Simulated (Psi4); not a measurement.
# GaF (SMILES [F][Ga]) at DSD-PBEP86/def2-TZVPPD (density fitting for correlation)

What is the vertical ionisation energy of GaF at DSD-PBEP86/def2-TZVPPD (density fitting for correlation)? The job is set up through a Python script.

The calculation is run with Psi4 1.11.

1 further run of the same task is left out (set aside as unsound or not needed).

## (1) The molecule

The species is GaF (2 atoms), meant as a singlet with charge 0. SMILES: `[F][Ga]`. The coordinates come from a PBE0-D4/def2-TZVP relaxation.

Bond lengths: F1–Ga2 1.787 Å.

## (2) A single-point energy at DSD-PBEP86/def2-TZVPPD (density fitting for correlation)

File fga.py:

```python
import psi4

psi4.set_memory('1600 MB')
psi4.set_num_threads(1)
psi4.core.set_output_file('psi4.out', False)

molecule = psi4.geometry("""
F
Ga 1 1.78655
units angstrom
symmetry c1
""")

options = {'reference': 'rks', 'puream': True, 'e_convergence': 1e-09, 'd_convergence': 1e-08, 'scf_type': 'pk', 'dft_radial_points': 99, 'dft_spherical_points': 590, 'num_frozen_docc': 10}
psi4.set_options(options)

e_tot, wfn = psi4.energy('dsd-pbep86/def2-TZVPPD', return_wfn=True)
print(f'dsd-pbep86/def2-TZVPPD energy: {e_tot:.10f} Eh')
for k, v in sorted(psi4.core.scalar_variables().items()):
    print(f'{k:45s} {v:18.10f}')
```

Started as:

```
python fga.py
```

psi4.out:

```text
[...]
  Running in c1 symmetry.
[...]
  Nuclear repulsion =   82.639971888237099
[...]
  Multiplicity = 1
[...]
  Nalpha       = 20
  Nbeta        = 20
[...]
    Number of basis functions: 94
[...]
   @RKS iter   1: -2022.16591579064971   -2.99750e+00   3.15088e-02 ADIIS/DIIS
[...]
   @RKS iter  11: -2023.62823369920193   -2.27374e-12   2.13068e-09 DIIS
[...]
    Orbital Energies [Eh]
    ---------------------
    Doubly Occupied:
       1A   -376.639879     2A    -47.391057     3A    -41.859186
       4A    -41.859186     5A    -41.856902     6A    -25.660484
       7A     -6.096707     8A     -4.252924     9A     -4.252924
      10A     -4.246785    11A     -1.368912    12A     -1.082254
      13A     -1.082254    14A     -1.077130    15A     -1.077130
      16A     -1.072617    17A     -0.570279    18A     -0.510072
      19A     -0.510072    20A     -0.343708
[...]
  @RKS Final Energy: -2023.62823369920193
   => Energetics <=
    Nuclear Repulsion Energy =             82.6399718882370991
    One-Electron Energy =               -2989.8668408593111963
    Two-Electron Energy =                 907.8555605302535696
    DFT Exchange-Correlation Energy =     -24.2569252583813473
    Empirical Dispersion Energy =           0.0000000000000000
    VV10 Nonlocal Energy =                  0.0000000000000000
    Total Energy =                      -2023.6282336992019282
[...]
 Multipole Moments:
 ------------------------------------------------------------------------------------
     Multipole            Electronic (a.u.)      Nuclear  (a.u.)        Total (a.u.)
 ------------------------------------------------------------------------------------
 L = 1.  Multiply by 2.5417464519 to convert [e a0] to [Debye]
 Dipole X            :         -0.0000000            0.0000000           -0.0000000
 Dipole Y            :         -0.0000000            0.0000000           -0.0000000
 Dipole Z            :          2.1359772           -1.2049111            0.9310661
 Magnitude           :                                                    0.9310661
[...]
```

The script printed:

```text
dsd-pbep86/def2-TZVPPD energy: -2023.8667367978 Eh
CURRENT ENERGY                                  -2023.8667367978
CURRENT REFERENCE ENERGY                        -2023.6282336992
DD SOLVATION ENERGY                                 0.0000000000
DFT FUNCTIONAL TOTAL ENERGY                     -2023.6282336992
DFT TOTAL ENERGY                                -2023.8667367978
DFT VV10 ENERGY                                     0.0000000000
DFT XC ENERGY                                     -24.2569252584
DOUBLE-HYBRID CORRECTION ENERGY                    -0.2385030986
DSD-PBEP86 DOUBLE-HYBRID CORRECTION ENERGY         -0.2385030986
DSD-PBEP86 TOTAL ENERGY                         -2023.8667367978
GRID ELECTRONS ALPHA                               20.0000001154
GRID ELECTRONS BETA                                20.0000001154
GRID ELECTRONS TOTAL                               40.0000002307
NUCLEAR REPULSION ENERGY                           82.6399718882
ONE-ELECTRON ENERGY                             -2989.8668408593
PCM POLARIZATION ENERGY                             0.0000000000
PE ENERGY                                           0.0000000000
SCF ITERATION ENERGY                            -2023.6282336992
SCF ITERATIONS                                     11.0000000000
SCF TOTAL ENERGY                                -2023.6282336992
TWO-ELECTRON ENERGY                               907.8555605303
XC GRID RADIAL POINTS                              99.0000000000
XC GRID SPHERICAL POINTS                          590.0000000000
XC GRID TOTAL POINTS                           113096.0000000000
```

It took 6 s on 1 thread of Intel Xeon Platinum 8375C at 2.90GHz (Ice Lake), shared host; peak memory 0.65 GiB.

## (3) The doublet cation

File run.py:

```python
import psi4

psi4.set_memory(1600000000)
psi4.set_num_threads(1)
psi4.core.set_output_file('fga.out', False)

m = psi4.geometry("""
1 2
F
Ga 1 1.78655
symmetry c1
no_reorient
no_com
""")

options = {'basis': 'def2-TZVPPD', 'reference': 'uks', 'puream': True, 'e_convergence': 1e-09, 'd_convergence': 1e-08, 'scf_type': 'pk', 'dft_radial_points': 99, 'dft_spherical_points': 590, 'num_frozen_docc': 10, 'maxiter': 100}
psi4.set_options(options)

E = psi4.energy('dsd-pbep86')
print(f'dsd-pbep86 energy: {E:.10f} Eh')
for k, v in sorted(psi4.core.scalar_variables().items()):
    print(f'{k:45s} {v:18.10f}')
```

Started as:

```
python run.py
```

fga.out:

```text
[...]
  Running in c1 symmetry.
[...]
  Nuclear repulsion =   82.639971888237099
[...]
  Multiplicity = 2
[...]
  Nalpha       = 20
  Nbeta        = 19
[...]
    Number of basis functions: 94
[...]
   @UKS iter   1: -2021.96887061220423   -2.80045e+00   3.04766e-02 DIIS/ADIIS
[...]
   @UKS iter  13: -2023.26288047288654   -1.81899e-11   8.59895e-09 DIIS
[...]
   @S^2 Observed:                7.621266237E-01
[...]
    Orbital Energies [Eh]
    ---------------------
    Alpha Occupied:
       1A   -376.999290     2A    -47.746396     3A    -42.214661
       4A    -42.214661     5A    -42.212303     6A    -25.961714
       7A     -6.454614     8A     -4.610302     9A     -4.610302
      10A     -4.603283    11A     -1.663550    12A     -1.439321
      13A     -1.439321    14A     -1.432825    15A     -1.432825
      16A     -1.425852    17A     -0.873300    18A     -0.789882
      19A     -0.789882    20A     -0.686192
    Alpha Virtual:
      21A     -0.261102    22A     -0.261102    23A     -0.163730
      24A     -0.109881    25A     -0.058382    26A     -0.058382
[...]
  @UKS Final Energy: -2023.26288047288654
   => Energetics <=
    Nuclear Repulsion Energy =             82.6399718882370991
    One-Electron Energy =               -2976.5012536641738734
    Two-Electron Energy =                 894.7704358226037584
    DFT Exchange-Correlation Energy =     -24.1720345195535238
    Empirical Dispersion Energy =           0.0000000000000000
    VV10 Nonlocal Energy =                  0.0000000000000000
    Total Energy =                      -2023.2628804728865362
[...]
 Multipole Moments:
 ------------------------------------------------------------------------------------
     Multipole            Electronic (a.u.)      Nuclear  (a.u.)        Total (a.u.)
 ------------------------------------------------------------------------------------
 L = 1.  Multiply by 2.5417464519 to convert [e a0] to [Debye]
 Dipole X            :          0.0000000            0.0000000            0.0000000
 Dipole Y            :         -0.0000000            0.0000000           -0.0000000
 Dipole Z            :          2.9368356           -1.2049111            1.7319245
 Magnitude           :                                                    1.7319245
[...]
```

Standard output:

```text
dsd-pbep86 energy: -2023.4838844336 Eh
CURRENT ENERGY                                  -2023.4838844336
CURRENT REFERENCE ENERGY                        -2023.2628804729
DD SOLVATION ENERGY                                 0.0000000000
DFT FUNCTIONAL TOTAL ENERGY                     -2023.2628804729
DFT TOTAL ENERGY                                -2023.4838844336
DFT VV10 ENERGY                                     0.0000000000
DFT XC ENERGY                                     -24.1720345196
DOUBLE-HYBRID CORRECTION ENERGY                    -0.2210039607
DSD-PBEP86 DOUBLE-HYBRID CORRECTION ENERGY         -0.2210039607
DSD-PBEP86 TOTAL ENERGY                         -2023.4838844336
GRID ELECTRONS ALPHA                               20.0000001271
GRID ELECTRONS BETA                                19.0000001101
GRID ELECTRONS TOTAL                               39.0000002372
NUCLEAR REPULSION ENERGY                           82.6399718882
ONE-ELECTRON ENERGY                             -2976.5012536642
PCM POLARIZATION ENERGY                             0.0000000000
PE ENERGY                                           0.0000000000
SCF ITERATION ENERGY                            -2023.2628804729
SCF ITERATIONS                                     13.0000000000
SCF TOTAL ENERGY                                -2023.2628804729
TWO-ELECTRON ENERGY                               894.7704358226
XC GRID RADIAL POINTS                              99.0000000000
XC GRID SPHERICAL POINTS                          590.0000000000
XC GRID TOTAL POINTS                           113096.0000000000
```

It took 9.3 s on 1 thread of Intel Xeon Platinum 8375C at 2.90GHz (Ice Lake), shared host; peak memory 0.65 GiB.

## (4) Results

Level: DSD-PBEP86/def2-TZVPPD (density fitting for correlation), 10 core orbitals frozen.

| quantity | value |
| --- | --- |
| singlet GaF: total energy | -2023.86674 Eh |
| singlet GaF: HOMO energy (SCF part's orbitals) | -9.35 eV |
| singlet GaF: LUMO energy (SCF part's orbitals) | 0.07 eV |
| singlet GaF: HOMO–LUMO gap (SCF part's orbitals) | 9.42 eV |
| doublet cation: total energy | -2023.48388 Eh |
| doublet cation: HOMO energy (SCF part's orbitals) (highest over α and β) | -18.67 eV |
| doublet cation: LUMO energy (SCF part's orbitals) (lowest over α and β) | -10.57 eV |
| doublet cation: ⟨S²⟩ | 0.762 |
| vertical ionisation energy (to the doublet cation) | 10.418 eV |

**Reading.** Removing an electron at fixed nuclei costs 10.42 eV (240 kcal/mol). The negative HOMO energy of the first species, 9.35 eV, lies 1.07 eV below that difference.
